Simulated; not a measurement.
# FGaH2Mg: an energy map over bond length Ga2–Mg3 and bond length Ga2–H4

How does the energy of FGaH2Mg, SMILES [F][GaH][MgH] change over two coordinates at once? A grid of runs gives the map.

Program: an electronic-structure code. Level of theory: RHF-MP2, frozen core/def2-TZVP. These are calculated values, not measurements.

## (1) Where the work starts

5 atoms, charge 0, spin multiplicity 1.

Atoms are counted from 1 here; the program's logs count them from 0.

Bond lengths: F1–Ga2 1.800 Å, Ga2–H4 1.603 Å, Mg3–H5 1.716 Å. Angles: F1–Ga2–H4 108.7°.

As a file:

```xyz
5
FGaH2Mg
F    -1.5047   -1.5843   -0.3812
Ga   -0.3755   -0.6900    0.6974
Mg    0.8046    1.1895   -0.7596
H    -0.4768   -1.3058    2.1735
H     1.5523    2.3906   -1.7300
```

This geometry comes from a loose relaxation at PBE in a small basis, which is not shown.

## (2) Relaxing the molecule

input.yaml reads:

```yaml
crystal:
  periodic: [false, false, false]
  atoms:
    - { symbol: F, position_ang: [-1.504707, -1.584275, -0.381229] }
    - { symbol: Ga, position_ang: [-0.375453, -0.689995, 0.69741] }
    - { symbol: Mg, position_ang: [0.80465, 1.189529, -0.759591] }
    - { symbol: H, position_ang: [-0.476752, -1.305832, 2.173454] }
    - { symbol: H, position_ang: [1.552273, 2.390573, -1.730043] }
basis:
  gaussian: { orbitals: def2-TZVP }
hamiltonian:
  xc: hf
output:
  forces: true
correlation:
  method: mp2
relax:
  f_tol: 0.003
  max_steps: 120
```

Started as:

```console
$ dft run input.yaml --threads 1 --pin off --max-ram 2560MiB --backend cpu --events-out ev --progress --plain --runs-dir out
```

Standard output:

```text
Warning: RAYON_NUM_THREADS=1 ignored (pool sized by the plan → 1); use --threads N
The last accepted step is kept in <dir> (removed where the run ends without a failure and the disk answers)
Engine: dft, aarch64-unknown-linux-gnu
Functional definition: HF
  exchange = exact_x
  correlation = 0
these checks for a lower state are left out or cut short: cluster_reference
969 factors; integrals over basis functions are off by at most 3.3e-4 eV
mean field evaluation 1: about -60502.5952 eV, gradient 3.4e1 eV
mean field evaluation 2: about -60502.6626 eV, gradient 3.5e1 eV
mean field evaluation 4: about -60505.3089 eV, gradient 2.4e0 eV
mean field evaluation 8: about -60505.3600 eV, gradient 3.5e-1 eV
mean field -60505.36029363 eV, -2223.5309787847 hartree, gradient 2.5e-6 eV, S^2 0.000000; 0 other end points of the search recorded, 0 dependent functions left out
11 core orbitals not correlated: weight in the atoms' cores, before any rotation towards them, 1.000 or more for the frozen orbitals, at most 0.000 for the correlated occupied ones
reference -60505.36029363 eV, -2223.5309787847 hartree; 16, 16 occupied and 96, 96 virtual orbitals, 969 factors
second order -18.24326471 eV of doubles, -0.00000000 eV of singles
the calculation of the forces begins
mean field evaluation 16: about -60505.2506 eV, gradient 1.1e0 eV
relax step   1: F+E_penalty+E_count = -60523.60355834 eV  Δ(F+E_penalty+E_count) = +0.000e0 eV  max|allowed force component| = 3.807e-1 eV/Å  Δτ_max = 0.0000 Å  (57 SCF iters, accepted)
these checks for a lower state are left out or cut short: starts, cluster_reference, orbital_swaps, neighbouring_geometries, increment
969 factors; integrals over basis functions are off by at most 3.2e-4 eV
mean field -60505.34759397 eV, -2223.5305120806 hartree, gradient 4.1e-6 eV, S^2 0.000000; 0 other end points of the search recorded, 0 dependent functions left out
11 core orbitals not correlated: weight in the atoms' cores, before any rotation towards them, 1.000 or more for the frozen orbitals, at most 0.000 for the correlated occupied ones
reference -60505.34759397 eV, -2223.5305120806 hartree; 16, 16 occupied and 96, 96 virtual orbitals, 969 factors
second order -18.26591602 eV of doubles, -0.00000000 eV of singles
the calculation of the forces begins
relax step   2: F+E_penalty+E_count = -60523.61350999 eV  Δ(F+E_penalty+E_count) = -9.952e-3 eV  max|allowed force component| = 2.568e-1 eV/Å  Δτ_max = 0.0682 Å  (53 SCF iters, accepted)
these checks for a lower state are left out or cut short: starts, cluster_reference, orbital_swaps, neighbouring_geometries, increment
969 factors; integrals over basis functions are off by at most 3.2e-4 eV
mean field evaluation 32: about -60505.3570 eV, gradient 1.3e-3 eV
mean field -60505.35701066 eV, -2223.5308581379 hartree, gradient 4.1e-6 eV, S^2 0.000000; 0 other end points of the search recorded, 0 dependent functions left out
11 core orbitals not correlated: weight in the atoms' cores, before any rotation towards them, 1.000 or more for the frozen orbitals, at most 0.000 for the correlated occupied ones
reference -60505.35701066 eV, -2223.5308581379 hartree; 16, 16 occupied and 96, 96 virtual orbitals, 969 factors
second order -18.25935873 eV of doubles, -0.00000000 eV of singles
the calculation of the forces begins
relax step   3: F+E_penalty+E_count = -60523.61636939 eV  Δ(F+E_penalty+E_count) = -2.859e-3 eV  max|allowed force component| = 8.353e-2 eV/Å  Δτ_max = 0.0193 Å  (52 SCF iters, accepted)
these checks for a lower state are left out or cut short: starts, cluster_reference, orbital_swaps, neighbouring_geometries, increment
969 factors; integrals over basis functions are off by at most 3.2e-4 eV
mean field -60505.36129437 eV, -2223.5310155613 hartree, gradient 2.0e-6 eV, S^2 0.000000; 0 other end points of the search recorded, 0 dependent functions left out
11 core orbitals not correlated: weight in the atoms' cores, before any rotation towards them, 1.000 or more for the frozen orbitals, at most 0.000 for the correlated occupied ones
reference -60505.36129437 eV, -2223.5310155613 hartree; 16, 16 occupied and 96, 96 virtual orbitals, 969 factors
second order -18.25553352 eV of doubles, -0.00000000 eV of singles
the calculation of the forces begins
relax step   4: F+E_penalty+E_count = -60523.61682789 eV  Δ(F+E_penalty+E_count) = -4.585e-4 eV  max|allowed force component| = 3.982e-2 eV/Å  Δτ_max = 0.0098 Å  (41 SCF iters, accepted)
these checks for a lower state are left out or cut short: starts, cluster_reference, orbital_swaps, neighbouring_geometries, increment
969 factors; integrals over basis functions are off by at most 3.3e-4 eV
mean field -60505.36369184 eV, -2223.5311036666 hartree, gradient 4.1e-6 eV, S^2 0.000000; 0 other end points of the search recorded, 0 dependent functions left out
11 core orbitals not correlated: weight in the atoms' cores, before any rotation towards them, 1.000 or more for the frozen orbitals, at most 0.000 for the correlated occupied ones
reference -60505.36369184 eV, -2223.5311036666 hartree; 16, 16 occupied and 96, 96 virtual orbitals, 969 factors
second order -18.25338242 eV of doubles, -0.00000000 eV of singles
the calculation of the forces begins
relax step   5: F+E_penalty+E_count = -60523.61707426 eV  Δ(F+E_penalty+E_count) = -2.464e-4 eV  max|allowed force component| = 1.012e-2 eV/Å  Δτ_max = 0.0190 Å  (53 SCF iters, accepted)
these checks for a lower state are left out or cut short: starts, cluster_reference, orbital_swaps, neighbouring_geometries, increment
969 factors; integrals over basis functions are off by at most 3.3e-4 eV
mean field evaluation 64: about -60505.3639 eV, gradient 3.8e-4 eV
mean field -60505.36393272 eV, -2223.5311125188 hartree, gradient 5.1e-6 eV, S^2 0.000000; 0 other end points of the search recorded, 0 dependent functions left out
11 core orbitals not correlated: weight in the atoms' cores, before any rotation towards them, 1.000 or more for the frozen orbitals, at most 0.000 for the correlated occupied ones
reference -60505.36393272 eV, -2223.5311125188 hartree; 16, 16 occupied and 96, 96 virtual orbitals, 969 factors
second order -18.25316398 eV of doubles, -0.00000000 eV of singles
the calculation of the forces begins
relax step   6: F+E_penalty+E_count = -60523.61709670 eV  Δ(F+E_penalty+E_count) = -2.244e-5 eV  max|allowed force component| = 7.212e-4 eV/Å  Δτ_max = 0.0025 Å  (35 SCF iters, accepted)
these checks for a lower state are left out or cut short: cluster_reference
969 factors; integrals over basis functions are off by at most 3.3e-4 eV
mean field -60505.36393272 eV, -2223.5311125188 hartree, gradient 5.1e-6 eV, S^2 0.000000; 1 other end points of the search recorded, 0 dependent functions left out
11 core orbitals not correlated: weight in the atoms' cores, before any rotation towards them, 1.000 or more for the frozen orbitals, at most 0.000 for the correlated occupied ones
reference -60505.36393272 eV, -2223.5311125188 hartree; 16, 16 occupied and 96, 96 virtual orbitals, 969 factors
second order -18.25316398 eV of doubles, -0.00000000 eV of singles
the calculation of the forces begins
Total energy: -60523.61709670 eV, -2224.2019039226 hartree
Atom 0 at    -1.520550    -1.615857    -0.354803 Å, force    -0.000129    -0.000255     0.000238 eV/Å
Atom 1 at    -0.391850    -0.684490     0.668094 Å, force     0.000045     0.000211    -0.000213 eV/Å
Atom 2 at     0.798667     1.182126    -0.758389 Å, force     0.000195     0.000459    -0.000721 eV/Å
Atom 3 at    -0.443999    -1.260382     2.130859 Å, force    -0.000133    -0.000302     0.000311 eV/Å
Atom 4 at     1.557742     2.378602    -1.685760 Å, force     0.000022    -0.000113     0.000385 eV/Å
Dipole moment:     0.364085     0.361946     0.155600 e Å
Checks for a lower state left out: cluster_reference
```

It took 47 s on 1 thread of Arm Neoverse V1, shared host; peak memory 0.29 GiB.

Along the way:

| step | energy from step 1 (eV) | largest force component (eV/Å) |
| --- | --- | --- |
| 1 | 0.0000 | 0.3807 |
| 2 | -0.0100 | 0.2568 |
| 3 | -0.0128 | 0.0835 |
| 4 | -0.0133 | 0.0398 |
| 5 | -0.0135 | 0.0101 |
| 6 | -0.0135 | 0.0007 |

Distances of close pairs at the start and the end, largest changes first:

| bond | before (Å) | after (Å) | change (Å) |
| --- | --- | --- | --- |
| Ga2–H4 | 1.603 | 1.573 | -0.030 |
| Mg3–H5 | 1.716 | 1.693 | -0.022 |
| F1–Ga2 | 1.800 | 1.785 | -0.014 |

## (3) The grid

- bond length Ga2–Mg3: 9 values from 2.160 to 3.951 Å
- bond length Ga2–H4: 9 values from 1.290 to 2.359 Å

Nothing else is relaxed (all other coordinates rigid). Energies count from the relaxed molecule at the same level. Points are written as (first, second).

Below, 3 of the grid's runs; all are launched alike.

## (4) Point (3.727 Å, 2.092 Å)

input.yaml reads:

```yaml
crystal:
  periodic: [false, false, false]
  atoms:
    - { symbol: F, position_ang: [-1.52055, -1.615857, -0.354803] }
    - { symbol: Ga, position_ang: [-0.39185, -0.68449, 0.668094] }
    - { symbol: Mg, position_ang: [1.292866, 1.956983, -1.35054] }
    - { symbol: H, position_ang: [-0.461209, -1.450436, 2.613596] }
    - { symbol: H, position_ang: [2.051941, 3.153459, -2.277911] }
basis:
  gaussian: { orbitals: def2-TZVP }
hamiltonian:
  xc: hf
output:
  forces: true
correlation:
  method: mp2
```

Started as:

```console
$ dft run input.yaml --threads 1 --pin off --max-ram 2560MiB --backend cpu --events-out ev --progress --plain --runs-dir out
```

Standard output:

```text
Warning: RAYON_NUM_THREADS=1 ignored (pool sized by the plan → 1); use --threads N
Engine: dft, aarch64-unknown-linux-gnu
Functional definition: HF
  exchange = exact_x
  correlation = 0
911 factors; integrals over basis functions are off by at most 1.0e-3 eV
mean field evaluation 1: about -60499.6954 eV, gradient 3.5e1 eV
mean field evaluation 2: about -60499.7479 eV, gradient 3.5e1 eV
mean field evaluation 4: about -60503.0930 eV, gradient 3.0e0 eV
mean field evaluation 8: about -60503.2040 eV, gradient 5.0e-1 eV
mean field evaluation 16: about -60482.0062 eV, gradient 1.6e1 eV
mean field -60503.20504257 eV, -2223.4517747690 hartree, gradient 8.4e-6 eV, S^2 0.000000; 1 other end points of the search recorded, 0 dependent functions left out; unrestricted orbitals would lower it
11 core orbitals not correlated: weight in the atoms' cores, before any rotation towards them, 1.000 or more for the frozen orbitals, at most 0.000 for the correlated occupied ones
reference -60503.20504257 eV, -2223.4517747690 hartree; 16, 16 occupied and 96, 96 virtual orbitals, 911 factors
second order -18.11885034 eV of doubles, -0.00000000 eV of singles
the calculation of the forces begins
Total energy: -60521.32389290 eV, -2224.1176302374 hartree
Atom 0 at    -1.520550    -1.615857    -0.354803 Å, force     0.146509     0.109089     0.166183 eV/Å
Atom 1 at    -0.391850    -0.684490     0.668094 Å, force     0.362955    -0.081179     1.408007 eV/Å
Atom 2 at     1.292866     1.956983    -1.350540 Å, force    -0.560560    -0.898995     0.728584 eV/Å
Atom 3 at    -0.461209    -1.450436     2.613596 Å, force     0.109602     0.961628    -2.369498 eV/Å
Atom 4 at     2.051941     3.153459    -2.277911 Å, force    -0.058506    -0.090544     0.066724 eV/Å
Dipole moment:     0.600541     0.817618    -0.368379 e Å
```

Wall time 6.7 s (1 thread of Arm Neoverse V1, shared host); peak memory 0.26 GiB.

On the map this point reads 2.29 eV.

## (5) Point (3.055 Å, 1.958 Å)

input.yaml reads:

```yaml
crystal:
  periodic: [false, false, false]
  atoms:
    - { symbol: F, position_ang: [-1.52055, -1.615857, -0.354803] }
    - { symbol: Ga, position_ang: [-0.39185, -0.68449, 0.668094] }
    - { symbol: Mg, position_ang: [0.989102, 1.48071, -0.986569] }
    - { symbol: H, position_ang: [-0.456766, -1.401374, 2.48898] }
    - { symbol: H, position_ang: [1.748177, 2.677185, -1.91394] }
basis:
  gaussian: { orbitals: def2-TZVP }
hamiltonian:
  xc: hf
output:
  forces: true
correlation:
  method: mp2
```

Started as:

```console
$ dft run input.yaml --threads 1 --pin off --max-ram 2560MiB --backend cpu --events-out ev --progress --plain --runs-dir out
```

Standard output:

```text
Warning: RAYON_NUM_THREADS=1 ignored (pool sized by the plan → 1); use --threads N
Engine: dft, aarch64-unknown-linux-gnu
Functional definition: HF
  exchange = exact_x
  correlation = 0
911 factors; integrals over basis functions are off by at most 1.3e-3 eV
mean field evaluation 1: about -60501.5543 eV, gradient 3.4e1 eV
mean field evaluation 2: about -60501.6092 eV, gradient 3.5e1 eV
mean field evaluation 4: about -60504.4552 eV, gradient 2.6e0 eV
mean field evaluation 8: about -60504.5281 eV, gradient 4.1e-1 eV
mean field -60504.52852878 eV, -2223.5004119904 hartree, gradient 4.2e-6 eV, S^2 0.000000; 0 other end points of the search recorded, 0 dependent functions left out
11 core orbitals not correlated: weight in the atoms' cores, before any rotation towards them, 1.000 or more for the frozen orbitals, at most 0.000 for the correlated occupied ones
reference -60504.52852878 eV, -2223.5004119904 hartree; 16, 16 occupied and 96, 96 virtual orbitals, 911 factors
second order -18.11200484 eV of doubles, -0.00000000 eV of singles
the calculation of the forces begins
mean field evaluation 16: about -60504.5285 eV, gradient 4.2e-6 eV
Total energy: -60522.64053362 eV, -2224.1660158914 hartree
Atom 0 at    -1.520550    -1.615857    -0.354803 Å, force     0.115475     0.080656     0.146051 eV/Å
Atom 1 at    -0.391850    -0.684490     0.668094 Å, force     0.334706    -0.142471     1.490078 eV/Å
Atom 2 at     0.989102     1.480710    -0.986569 Å, force    -0.516687    -0.835672     0.691483 eV/Å
Atom 3 at    -0.456766    -1.401374     2.488980 Å, force     0.108029     0.960978    -2.372781 eV/Å
Atom 4 at     1.748177     2.677185    -1.913940 Å, force    -0.041524    -0.063492     0.045168 eV/Å
Dipole moment:     0.470867     0.590974    -0.146910 e Å
```

Run time: 5.9 s. Hardware: 1 thread of Arm Neoverse V1, shared host; peak memory 0.26 GiB.

On the map this point reads 0.98 eV.

## (6) The run at (2.607 Å, 1.557 Å)

input.yaml reads:

```yaml
crystal:
  periodic: [false, false, false]
  atoms:
    - { symbol: F, position_ang: [-1.52055, -1.615857, -0.354803] }
    - { symbol: Ga, position_ang: [-0.39185, -0.68449, 0.668094] }
    - { symbol: Mg, position_ang: [0.786593, 1.163194, -0.743921] }
    - { symbol: H, position_ang: [-0.443471, -1.254556, 2.116061] }
    - { symbol: H, position_ang: [1.545667, 2.35967, -1.671292] }
basis:
  gaussian: { orbitals: def2-TZVP }
hamiltonian:
  xc: hf
output:
  forces: true
correlation:
  method: mp2
```

Started as:

```console
$ dft run input.yaml --threads 1 --pin off --max-ram 2560MiB --backend cpu --events-out ev --progress --plain --runs-dir out
```

Standard output:

```text
Warning: RAYON_NUM_THREADS=1 ignored (pool sized by the plan → 1); use --threads N
Engine: dft, aarch64-unknown-linux-gnu
Functional definition: HF
  exchange = exact_x
  correlation = 0
911 factors; integrals over basis functions are off by at most 1.1e-3 eV
mean field evaluation 1: about -60502.6440 eV, gradient 3.4e1 eV
mean field evaluation 2: about -60502.7037 eV, gradient 3.4e1 eV
mean field evaluation 4: about -60505.2976 eV, gradient 2.4e0 eV
mean field evaluation 8: about -60505.3452 eV, gradient 3.5e-1 eV
mean field -60505.34541932 eV, -2223.5304321639 hartree, gradient 2.4e-6 eV, S^2 0.000000; 0 other end points of the search recorded, 0 dependent functions left out
11 core orbitals not correlated: weight in the atoms' cores, before any rotation towards them, 1.000 or more for the frozen orbitals, at most 0.000 for the correlated occupied ones
reference -60505.34541932 eV, -2223.5304321639 hartree; 16, 16 occupied and 96, 96 virtual orbitals, 911 factors
second order -18.26756981 eV of doubles, -0.00000000 eV of singles
the calculation of the forces begins
mean field evaluation 16: about -60505.2485 eV, gradient 1.0e0 eV
Total energy: -60523.61298913 eV, -2224.2017529723 hartree
Atom 0 at    -1.520550    -1.615857    -0.354803 Å, force    -0.007657    -0.005755    -0.008599 eV/Å
Atom 1 at    -0.391850    -0.684490     0.668094 Å, force    -0.049759    -0.015256    -0.118005 eV/Å
Atom 2 at     0.786593     1.163194    -0.743921 Å, force     0.065869     0.105919    -0.086465 eV/Å
Atom 3 at    -0.443471    -1.254556     2.116061 Å, force    -0.011309    -0.089070     0.215605 eV/Å
Atom 4 at     1.545667     2.359670    -1.671292 Å, force     0.002856     0.004162    -0.002535 eV/Å
Dipole moment:     0.358897     0.351534     0.168268 e Å
```

It took 6.1 s on 1 thread of Arm Neoverse V1, shared host; peak memory 0.26 GiB.

Energy on the map's scale: 0.0041 eV.

## (7) The map

81 points were computed. Energies in eV, from the relaxed molecule at the same level:

```csv
"bond length Ga2–H4 (Å) ↓, bond length Ga2–Mg3 (Å) →",2.160,2.384,2.607,2.831,3.055,3.279,3.503,3.727,3.951
2.359,2.76,1.98,1.76,1.83,2.05,2.35,2.66,2.97,3.25
2.226,2.39,1.61,1.39,1.47,1.70,2.00,2.32,2.64,2.93
2.092,2.01,1.24,1.01,1.10,1.33,1.64,1.97,2.29,2.60
1.958,1.65,0.87,0.65,0.73,0.98,1.29,1.63,1.96,2.27
1.825,1.33,0.55,0.33,0.41,0.66,0.98,1.32,1.66,1.98
1.691,1.09,0.31,0.09,0.18,0.42,0.75,1.09,1.44,1.76
1.557,1.02,0.23,0.00,0.09,0.34,0.67,1.02,1.37,1.70
1.423,1.22,0.42,0.20,0.29,0.54,0.87,1.22,1.57,1.90
1.290,1.90,1.10,0.87,0.95,1.20,1.53,1.89,2.24,2.57
```

On the same grid, largest force on an atom (eV/Å):

```csv
"bond length Ga2–H4 (Å) ↓, bond length Ga2–Mg3 (Å) →",2.160,2.384,2.607,2.831,3.055,3.279,3.503,3.727,3.951
2.359,7.6,4.4,2.7,2.7,2.6,2.6,2.5,2.4,2.3
2.226,7.6,4.5,2.8,2.8,2.7,2.7,2.6,2.5,2.5
2.092,7.6,4.5,2.8,2.8,2.7,2.7,2.6,2.6,2.5
1.958,7.4,4.3,2.6,2.6,2.6,2.5,2.5,2.4,2.4
1.825,7.1,3.9,2.2,2.2,2.1,2.1,2.1,2.0,2.0
1.691,6.3,3.1,1.4,1.3,1.3,1.4,1.5,1.4,1.3
1.557,5.3,2.0,0.2,1.0,1.5,1.7,1.7,1.7,1.6
1.423,5.3,3.0,2.9,3.6,4.0,4.2,4.2,4.2,4.1
1.290,7.7,7.6,7.5,8.1,8.5,8.7,8.7,8.7,8.6
```

## (8) Summary of results

| quantity | value |
| --- | --- |
| lowest point | (2.607 Å, 1.557 Å), 0.0041 eV |
| highest computed point | (3.951 Å, 2.359 Å), 3.25 eV above the lowest |
| largest force on an atom (eV/Å) | 0.2 at (2.607 Å, 1.557 Å) to 8.7 at (3.503 Å, 1.290 Å); 0.2 at the lowest point |
| time for the whole task | 9.4 min on 1 thread, shared host |

The lowest computed point is at (2.607 Å, 1.557 Å), 0.0041 eV from the relaxed molecule at the same level. No other kind of well shows on this grid. The highest computed point, (3.951 Å, 2.359 Å), lies 3.25 eV above the lowest. Round the minimum the two coordinates are nearly uncoupled. In part of the range the restricted solution is unstable, so energies in the stretched regions are not reliable (too high at mean-field level, often too low with perturbative triples).
